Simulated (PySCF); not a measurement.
**GeHBr (SMILES [GeH][Br]) at M06-2X/STO-6G**

What is the energy change on altering one bond length of GeHBr at M06-2X/STO-6G? The job is set up through a Python script.

The calculation is run with PySCF 2.14.0.

12 further runs of the same task are left out: 3 that didn't finish, 9 set aside as unsound or not needed.

## (1) The system as given

GeHBr: 3 atoms, total charge 0, spin state singlet. SMILES: `[GeH][Br]`. The coordinates come from a PBE0-D4/def2-TZVP relaxation.

Bond lengths: Ge1–Br2 2.339 Å, Ge1–H3 1.598 Å. Angles: Br2–Ge1–H3 93.3°.

## (2) The energy at M06-2X/STO-6G

Input file calc.py:

```python
# [GeH][Br]
from pyscf import gto, dft

mol = gto.Mole()
mol.atom = '''
Ge   0.359400  -0.859900   0.094000
Br   0.673600   1.417200   0.525900
H   -1.044000  -0.622200  -0.633200
'''
mol.spin = 0
mol.verbose = 3
mol.max_memory = 1860
mol.basis = 'sto-6g'
mol.build()

mf = dft.RKS(mol)
mf.xc = 'm06-2x'
mf.conv_tol = 1e-10
mf.grids.level = 5
mf.kernel()
if not mf.converged:
    mf = mf.newton().run(mf.mo_coeff, mf.mo_occ)

e_tot = mf.e_tot
print(f'total energy: {e_tot:.8f} hartree')
```

Command:

```bash
OMP_NUM_THREADS=1 python calc.py
```

The log of the run:

```text
converged SCF energy = -4627.14469691658
total energy: -4627.14469692 hartree
```

Wall time 8.1 s (1 thread of Arm Neoverse V1, shared host); peak memory 0.25 GiB.

## (3) The distorted shape

Input file run.py:

```python
from pyscf import gto, dft

mol = gto.M(
    atom='''
Ge   0.202306  -1.998404  -0.121941
Br   0.673600   1.417200   0.525900
H   -1.201094  -1.760704  -0.849141
''',
    max_memory=1860,
    basis='sto-6g',
    verbose=3,
)

ks = dft.RKS(mol, xc='m06-2x')
ks.conv_tol = 1e-10
ks.grids.level = 5
ks.kernel()
if not ks.converged:
    ks = ks.newton().run(ks.mo_coeff, ks.mo_occ)

etot = ks.e_tot
print(f'total energy: {etot:.8f} hartree')
```

Command:

```bash
OMP_NUM_THREADS=1 python run.py
```

The log of the run:

```text
converged SCF energy = -4626.98718879229
total energy: -4626.98718879 hartree
```

It took 9.9 s on 1 thread of Arm Neoverse V1, shared host; peak memory 0.25 GiB.

## (4) What came out

At M06-2X/STO-6G:

```
                                                           quantity           value
                                          first shape: total energy  -4627.14470 Eh
                                         first shape: dipole moment          1.62 D
                                           first shape: HOMO energy        -5.19 eV
                                           first shape: LUMO energy         0.72 eV
                                         first shape: HOMO–LUMO gap         5.91 eV
                                      distorted shape: total energy  -4626.98719 Eh
                                     distorted shape: dipole moment          6.09 D
                                       distorted shape: HOMO energy        -4.15 eV
                                       distorted shape: LUMO energy        -0.54 eV
                                     distorted shape: HOMO–LUMO gap         3.61 eV
energy change with the Ge1–Br2 bond stretched from 2.339 to 3.508 Å        4.286 eV
```

What this shows: One bond (distorted shape) is far stretched, which a spin-restricted single reference describes badly; a broken-symmetry solution may lie lower. With the Ge1–Br2 bond stretched from 2.339 to 3.508 Å the energy rises by 4.29 eV (99 kcal/mol). The first shape isn't relaxed at this level, so the change isn't measured from a minimum. A restricted reference can't describe the breaking bond well at this length. The minimal basis adds a large error of its own. Mulliken charges (distorted shape) run from -0.38 on Br2 to +0.50 on Ge1; they depend strongly on the basis.
